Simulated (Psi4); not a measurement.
# CH5BN2 (SMILES NC1BN1) at MP2/cc-pVDZ

Aim: the vertical singlet–triplet gap of CH5BN2 at MP2/cc-pVDZ, from 2 runs. 

The results are computed with Psi4 1.11.

## Step 1: The structure to begin with

The species is CH5BN2 (9 atoms), meant as a singlet with charge 0. As SMILES, `NC1BN1`. The coordinates come from a PBE0-D4/def2-TZVP relaxation. This is one conformer, not always the lowest.

Bond lengths: N1–C2 1.431 Å, C2–B3 1.561 Å, C2–N4 1.467 Å, B3–N4 1.341 Å, N1–H5 1.010 Å, N1–H6 1.010 Å, C2–H7 1.092 Å, B3–H8 1.184 Å, N4–H9 1.004 Å. Some angles: N1–C2–B3 121.1°, N1–C2–N4 117.3°, B3–C2–N4 52.5°, C2–B3–N4 60.2°, C2–N4–B3 67.4°, N1–C2–H7 115.1°, B3–C2–H7 121.0°, N4–C2–H7 113.6°, C2–N1–H5 112.4°, C2–N1–H6 112.7°.

## Step 2: A single-point energy at MP2/cc-pVDZ

Contents of job.in:

```
memory 2.2 GB

molecule m {
  0 1
  N      0.142900     1.194400    -0.640600
  C     -0.364200    -0.077200    -0.222300
  B      0.591200    -1.194100     0.303200
  N     -0.130500    -0.469900     1.171500
  H      0.784000     1.117400    -1.417000
  H     -0.589900     1.842600    -0.892400
  H     -1.366400    -0.317200    -0.582700
  H      1.414200    -2.039000     0.194700
  H     -0.392800    -0.103200     2.068300
  units angstrom
  symmetry c1
  no_reorient
  no_com
}

set {
  basis           cc-pVDZ
  puream          true
  e_convergence   1e-09
  d_convergence   1e-08
  scf_type        pk
  num_frozen_docc 4
  mp2_type        conv
}

E = energy("mp2")
```

Run with:

```sh
$ psi4 job.in job.out -n 1
```

job.out:

```text
[...]
  Running in c1 symmetry.
[...]
  Nuclear repulsion =  109.448343715886125
[...]
  Multiplicity = 1
[...]
  Nalpha       = 15
  Nbeta        = 15
[...]
    Number of basis functions: 81
[...]
   @RHF iter   1:  -174.22162435115430   -5.18585e-01   5.64948e-03 DIIS/ADIIS
[...]
   @RHF iter  12:  -174.33141250856485   -1.11129e-11   8.57733e-09 DIIS
[...]
    Orbital Energies [Eh]
    ---------------------
    Doubly Occupied:
       1A    -15.552303     2A    -15.532698     3A    -11.264772
       4A     -7.602796     5A     -1.233796     6A     -1.134796
       7A     -0.846818     8A     -0.734550     9A     -0.649789
      10A     -0.619217    11A     -0.600832    12A     -0.506973
      13A     -0.419887    14A     -0.395604    15A     -0.370656
[...]
  @RHF Final Energy:  -174.33141250856485
   => Energetics <=
    Nuclear Repulsion Energy =            109.4483437158861250
    One-Electron Energy =                -452.6285417481374225
    Two-Electron Energy =                 168.8487855236864164
    Total Energy =                       -174.3314125085648527
[...]
 Multipole Moments:
 ------------------------------------------------------------------------------------
     Multipole            Electronic (a.u.)      Nuclear  (a.u.)        Total (a.u.)
 ------------------------------------------------------------------------------------
 L = 1.  Multiply by 2.5417464519 to convert [e a0] to [Debye]
 Dipole X            :         -1.6719183            1.3354695           -0.3364489
 Dipole Y            :          1.7682824           -1.6281880            0.1400944
 Dipole Z            :         -6.2962189            6.1782706           -0.1179483
 Magnitude           :                                                    0.3830614
[...]
	SCS-MP2 Total Energy (a.u.)        :  -174.87850573630013
	SOS-MP2 Total Energy (a.u.)        :  -174.87407384057065
	SCSN-MP2 Total Energy (a.u.)       :  -174.57521690516981
[...]
	SOS-PI-MP2 Total Energy (a.u.)     :  -174.91581701995571
[...]
	MP2 Total Energy (a.u.)            :  -174.88736952775918
[...]
```

Wall time 7.2 s (1 thread of Intel Xeon Platinum 8124M at 3.00GHz (Skylake/Cascade Lake), shared host); peak memory 0.37 GiB.

## Step 3: The triplet at the same level

Contents of ch5bn2.dat:

```
memory 2.2 GB

molecule m {
  0 3
  N      0.142900     1.194400    -0.640600
  C     -0.364200    -0.077200    -0.222300
  B      0.591200    -1.194100     0.303200
  N     -0.130500    -0.469900     1.171500
  H      0.784000     1.117400    -1.417000
  H     -0.589900     1.842600    -0.892400
  H     -1.366400    -0.317200    -0.582700
  H      1.414200    -2.039000     0.194700
  H     -0.392800    -0.103200     2.068300
  symmetry c1
}

set globals {
  basis cc-pVDZ
  reference uhf
  puream true
  e_convergence 1e-09
  d_convergence 1e-08
  scf_type pk
  num_frozen_docc 4
  mp2_type conv
  maxiter 100
}

e_tot, wfn = energy("mp2", return_wfn=True)
print_variables()
```

Run with:

```sh
$ psi4 -n 1 ch5bn2.dat ch5bn2.out
```

ch5bn2.out:

```text
[...]
  Running in c1 symmetry.
[...]
  Nuclear repulsion =  109.448343715886125
[...]
  Multiplicity = 3
[...]
  Nalpha       = 16
  Nbeta        = 14
[...]
    Number of basis functions: 81
[...]
   @UHF iter   1:  -173.99037538693074   -2.87336e-01   5.57491e-03 ADIIS/DIIS
[...]
   @UHF iter  23:  -174.12566155198178   -1.59446e-11   9.04610e-09 DIIS
[...]
   @S^2 Observed:                2.019849637E+00
[...]
    Orbital Energies [Eh]
    ---------------------
    Alpha Occupied:
       1A    -15.578329     2A    -15.547307     3A    -11.370584
       4A     -7.576654     5A     -1.287418     6A     -1.178148
       7A     -0.909141     8A     -0.784374     9A     -0.705310
      10A     -0.679559    11A     -0.611037    12A     -0.519009
      13A     -0.494043    14A     -0.460424    15A     -0.420392
      16A     -0.161887
    Alpha Virtual:
      17A      0.162981    18A      0.196518    19A      0.204421
      20A      0.219313    21A      0.275610    22A      0.288518
      23A      0.349752    24A      0.392948    25A      0.440680
[...]
  @UHF Final Energy:  -174.12566155198178
   => Energetics <=
    Nuclear Repulsion Energy =            109.4483437158861250
    One-Electron Energy =                -451.6559547856826384
    Two-Electron Energy =                 168.0819495178147065
    Total Energy =                       -174.1256615519817785
  UHF NO Occupations:
  HONO-2 :   14  A 1.9956177
  HONO-1 :   15  A 1.0000000
  HONO-0 :   16  A 1.0000000
  LUNO+0 :   17  A 0.0043823
  LUNO+1 :   18  A 0.0027077
[...]
 Multipole Moments:
 ------------------------------------------------------------------------------------
     Multipole            Electronic (a.u.)      Nuclear  (a.u.)        Total (a.u.)
 ------------------------------------------------------------------------------------
 L = 1.  Multiply by 2.5417464519 to convert [e a0] to [Debye]
 Dipole X            :         -0.1369649           -0.8489416           -0.9859065
 Dipole Y            :         -0.7199948            1.8335889            1.1135941
 Dipole Z            :          0.8629862           -1.3772831           -0.5142968
 Magnitude           :                                                    1.5737232
[...]
	SCS-MP2 Total Energy (a.u.)        :  -174.64789753407319
	SOS-MP2 Total Energy (a.u.)        :  -174.60223214846783
	SCSN-MP2 Total Energy (a.u.)       :  -174.36677478797807
[...]
	SOS-PI-MP2 Total Energy (a.u.)     :  -174.68166058121551
[...]
	MP2 Total Energy (a.u.)            :  -174.65979987253624
[...]
```

Run time: 8.4 s. Hardware: 1 thread of Intel Xeon Platinum 8124M at 3.00GHz (Skylake/Cascade Lake), shared host; peak memory 0.37 GiB.

## Step 4: What came out

At MP2/cc-pVDZ, 4 core orbitals frozen:

| quantity | value |
| --- | --- |
| singlet: total energy | -174.88737 Eh |
| singlet: HOMO energy (Hartree–Fock orbitals) | -10.09 eV |
| singlet: LUMO energy (Hartree–Fock orbitals) | 4.23 eV |
| singlet: HOMO–LUMO gap (Hartree–Fock orbitals) | 14.32 eV |
| singlet: correlation energy (4 core orbitals frozen) | -556.0 mEh |
| triplet: total energy | -174.65980 Eh |
| triplet: HOMO energy (Hartree–Fock orbitals) (highest over α and β) | -4.41 eV |
| triplet: LUMO energy (Hartree–Fock orbitals) (lowest over α and β) | -0.41 eV |
| triplet: correlation energy (4 core orbitals frozen) | -534.1 mEh |
| triplet: ⟨S²⟩ of the reference determinant | 2.020 |
| vertical energy of the triplet above the singlet | 6.192 eV |

In words: At this shape the triplet lies 6.19 eV (143 kcal/mol) above the singlet.
